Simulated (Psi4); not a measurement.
**AgI (SMILES [Ag][I]): levels of theory compared**

Wanted: a comparison of 5 runs (HF/def2-SVP, HF/3-21G, HF/def2-TZVP, PBE0/def2-SVP, UBHandH/def2-QZVP) of AgI. 

The results are computed with Psi4 1.11.

2 further runs of the same task are left out: 1 that didn't finish, 1 set aside as unsound or not needed.

**1. The molecule**

The species is AgI (2 atoms), meant as a singlet with charge 0. As SMILES, `[Ag][I]`. The bond length is the measured one.

Bond lengths: Ag1–I2 2.545 Å.

**2. Energy and gradient at HF/def2-SVP (core potential) (run 1)**

agi.py reads:

```python
import psi4

psi4.set_memory(1600000000)
psi4.set_num_threads(1)
psi4.core.set_output_file('run.log', False)

geom = psi4.geometry("""
Ag
I 1 2.544621
symmetry c1
""")

psi4.set_options({
    'basis': 'def2-SVP',
    'puream': True,
    'e_convergence': 1e-09,
    'd_convergence': 1e-08,
    'scf_type': 'pk',
})

result, w = psi4.gradient("hf", return_wfn=True)
print('gradient / Eh bohr^-1')
print(result.np.round(6))
print(f'energy = {w.energy():.10f} Eh')
```

On the command line:

```sh
$ python agi.py
```

run.log:

```text
[...]
    !!!  WARNING: ECP capability is in beta. Please check occupations closely.  !!!
[...]
  Running in c1 symmetry.
[...]
  Nuclear repulsion =   98.780594465050001
[...]
  Multiplicity = 1
[...]
  Nalpha       = 22
  Nbeta        = 22
[...]
    Number of basis functions: 57
[...]
   @RHF iter   1:  -442.62589324267032   -3.66566e+00   8.77368e-03 ADIIS/DIIS
[...]
   @RHF iter  12:  -442.79645198091049   -1.53477e-12   5.26775e-09 DIIS
[...]
    Orbital Energies [Eh]
    ---------------------
    Doubly Occupied:
       1A     -7.676310     2A     -5.528734     3A     -5.522664
       4A     -5.522664     5A     -4.385986     6A     -2.839269
       7A     -2.834681     8A     -2.834681     9A     -2.223181
      10A     -2.220585    11A     -2.220585    12A     -2.214544
      13A     -2.214544    14A     -0.831038    15A     -0.571254
      16A     -0.571049    17A     -0.571049    18A     -0.563167
      19A     -0.563167    20A     -0.353367    21A     -0.324639
      22A     -0.324639
[...]
  @RHF Final Energy:  -442.79645198091049
   => Energetics <=
    Nuclear Repulsion Energy =             98.7805944650500010
    One-Electron Energy =                -977.3304966412981685
    Two-Electron Energy =                 435.7534501953377344
    Total Energy =                       -442.7964519809104900
[...]
 Multipole Moments:
 ------------------------------------------------------------------------------------
     Multipole            Electronic (a.u.)      Nuclear  (a.u.)        Total (a.u.)
 ------------------------------------------------------------------------------------
 L = 1.  Multiply by 2.5417464519 to convert [e a0] to [Debye]
 Dipole X            :          0.0000000            0.0000000            0.0000000
 Dipole Y            :          0.0000000            0.0000000            0.0000000
 Dipole Z            :         -8.0227047            5.3769451           -2.6457596
 Magnitude           :                                                    2.6457596
[...]
  -Total Gradient:
     Atom            X                  Y                   Z
    ------   -----------------  -----------------  -----------------
       1        0.000000000412     0.000000000595     0.023829109909
       2       -0.000000000412    -0.000000000595    -0.023829109908
[...]
```

The script printed:

```text
gradient / Eh bohr^-1
[[ 0.        0.        0.023829]
 [-0.       -0.       -0.023829]]
energy = -442.7964519809 Eh
```

It took 4.5 s on 1 thread of Intel Xeon at 2.60GHz (Ice Lake), shared host; peak memory 0.23 GiB.

**3. A single-point energy at HF/3-21G (run 2)**

input.inp reads:

```
memory 1600 MB

molecule mol {
  0 1
  Ag
  I 1 2.544621
  units angstrom
  symmetry c1
  no_reorient
  no_com
}

set {
  basis 3-21G
  puream true
  e_convergence 1e-09
  d_convergence 1e-08
  scf_type pk
}

result, w = energy('scf', return_wfn=True)
oeprop(w, 'MAYER_INDICES', 'DIPOLE', 'LOWDIN_CHARGES')
```

On the command line:

```sh
$ psi4 -i input.inp -o input.out -n 1
```

input.out:

```text
[...]
  Running in c1 symmetry.
[...]
  Nuclear repulsion =  518.026233289346465
[...]
  Multiplicity = 1
[...]
  Nalpha       = 50
  Nbeta        = 50
[...]
    Number of basis functions: 67
[...]
   @RHF iter   1: -12059.78883339777167   -3.10852e+00   2.46675e-02 DIIS/ADIIS
[...]
   @RHF iter  11: -12060.86064654251095   -2.54659e-11   6.78130e-09 DIIS
[...]
    Orbital Energies [Eh]
    ---------------------
    Doubly Occupied:
       1A   -1169.926753     2A   -908.415973     3A   -179.969162
       4A   -168.211271     5A   -168.210857     6A   -168.210857
       7A   -134.405857     8A   -124.413002     9A   -124.413002
      10A   -124.412388    11A    -37.741133    12A    -32.631322
      13A    -32.629796    14A    -32.629796    15A    -25.946123
      16A    -24.081772    17A    -24.081245    18A    -24.081245
      19A    -24.079929    20A    -24.079929    21A    -21.651738
      22A    -21.651738    23A    -21.650550    24A    -14.710658
      25A    -14.710658    26A    -14.709262    27A    -14.709262
      28A    -14.708069    29A     -7.172077    30A     -5.301799
      31A     -5.296305    32A     -5.296305    33A     -4.025471
      34A     -2.608280    35A     -2.602226    36A     -2.602226
[...]
  @RHF Final Energy: -12060.86064654251095
   => Energetics <=
    Nuclear Repulsion Energy =            518.0262332893464645
    One-Electron Energy =              -17673.2512585548684001
    Two-Electron Energy =                5094.3643787230103044
    Total Energy =                     -12060.8606465425109491
[...]
 Multipole Moments:
 ------------------------------------------------------------------------------------
     Multipole            Electronic (a.u.)      Nuclear  (a.u.)        Total (a.u.)
 ------------------------------------------------------------------------------------
 L = 1.  Multiply by 2.5417464519 to convert [e a0] to [Debye]
 Dipole X            :          0.0000000            0.0000000            0.0000000
 Dipole Y            :         -0.0000000            0.0000000           -0.0000000
 Dipole Z            :          3.0773571           -6.1399199           -3.0625628
 Magnitude           :                                                    3.0625628
[...]
```

It took 2.2 s on 1 thread of Intel Xeon at 2.60GHz (Ice Lake), shared host; peak memory 0.22 GiB.

Runs 3 to 4 aren't shown in full; the table further down has their settings and results.

**4. The energy at UBHandH/def2-QZVP (density fitting, core potential) (run 5)**

agi.xyz reads:

```xyz
2
AgI
Ag     0.000000     0.000000     0.000000
I      0.000000     0.000000     2.544621
```

run.py reads:

```python
import numpy as np
from ase.calculators.psi4 import Psi4
from ase.io import read

a = read('agi.xyz')
calc = Psi4(atoms=a, method='bhandh', basis='def2-QZVP', memory='1600MB', num_threads=1, charge=0, multiplicity=1, label='calc', reference='uks')
calc.psi4.set_options({'scf_type': 'mem_df'})
a.calc = calc

print(f'energy: {a.get_potential_energy():.6f} eV')
```

On the command line:

```sh
$ python run.py
```

calc.dat:

```text
[...]
    !!!  WARNING: ECP capability is in beta. Please check occupations closely.  !!!
[...]
  Running in c1 symmetry.
[...]
  Nuclear repulsion =   98.780594465050001
[...]
  Multiplicity = 1
[...]
  Nalpha       = 22
  Nbeta        = 22
[...]
    Number of basis functions: 154
[...]
   @DF-UKS iter   1:  -442.90077298487364   -1.93046e+00   8.23021e-03 DIIS/ADIIS
[...]
   @DF-UKS iter  10:  -443.67515443991272   -3.87041e-07   9.18512e-07 DIIS
[...]
   @S^2 Observed:                3.552713679E-15
[...]
    Orbital Energies [Eh]
    ---------------------
    Alpha Occupied:
       1A     -7.129680     2A     -5.089525     3A     -5.083354
       4A     -5.083354     5A     -4.001958     6A     -2.546343
       7A     -2.542264     8A     -2.542263     9A     -2.011791
      10A     -2.009355    11A     -2.009355    12A     -2.003552
      13A     -2.003534    14A     -0.734863    15A     -0.460386
      16A     -0.454041    17A     -0.454041    18A     -0.444116
      19A     -0.444114    20A     -0.314547    21A     -0.281662
      22A     -0.281662
    Alpha Virtual:
      23A     -0.086365    24A      0.006985    25A      0.006985
[...]
  @DF-UKS Final Energy:  -443.67515443991272
   => Energetics <=
    Nuclear Repulsion Energy =             98.7805944650500010
    One-Electron Energy =                -976.7562672864589786
    Two-Electron Energy =                 452.3837964584890869
    DFT Exchange-Correlation Energy =     -18.0832780769927552
    Empirical Dispersion Energy =           0.0000000000000000
    VV10 Nonlocal Energy =                  0.0000000000000000
    Total Energy =                       -443.6751544399127170
[...]
 Multipole Moments:
 ------------------------------------------------------------------------------------
     Multipole            Electronic (a.u.)      Nuclear  (a.u.)        Total (a.u.)
 ------------------------------------------------------------------------------------
 L = 1.  Multiply by 2.5417464519 to convert [e a0] to [Debye]
 Dipole X            :         -0.0000000            0.0000000           -0.0000000
 Dipole Y            :          0.0000006            0.0000000            0.0000006
 Dipole Z            :         -7.4718741            5.3769451           -2.0949290
 Magnitude           :                                                    2.0949290
[...]
```

Standard output:

```text
energy: -12073.015897 eV
```

It took 8.4 s on 1 thread of Intel Xeon at 2.60GHz (Ice Lake), shared host; peak memory 0.51 GiB.

**5. Overview of the runs**

```csv
run,level,task,core potential,energy (Eh),dipole moment (D),HOMO energy (eV),LUMO energy (eV),wall time
1,HF/def2-SVP (core potential),gradient,def2,-442.796452,6.72,-8.83,-0.48,4.5 s
2,HF/3-21G,energy,none,-12060.860647,7.78,-8.50,-0.36,2.2 s
3,HF/def2-TZVP (core potential),gradient,def2,-442.838199,6.74,-8.90,-0.49,9.9 s
4,PBE0/def2-SVP (core potential),gradient,def2,-444.708699,4.90,-6.74,-3.06,7.8 s
5,"UBHandH/def2-QZVP (density fitting, core potential)",energy,def2,-443.675154,5.32,-7.66,-2.35,8.4 s
```

**6. Outcome**

```
            quantity          value
 run 5: total energy  -443.67515 Eh
run 5: dipole moment         5.32 D
  run 5: HOMO energy       -7.66 eV
  run 5: LUMO energy       -2.35 eV
run 5: HOMO–LUMO gap        5.31 eV
```

**Reading.** The dipole moment (its size) runs from 4.90 D (PBE0/def2-SVP) to 7.78 D (HF/3-21G). The two ends differ in method and basis and core potential. The HOMO–LUMO gap runs from 3.68 eV (PBE0/def2-SVP) to 8.40 eV (HF/def2-TZVP). The two ends differ in method and basis. Totals of different functionals can't be ranked against each other. Some runs of one species differ in core potentials or relativity; totals across that change don't compare. In run 2 relativity is left out where basis or elements ask for it. All runs together took 33 s, the longest 9.9 s.
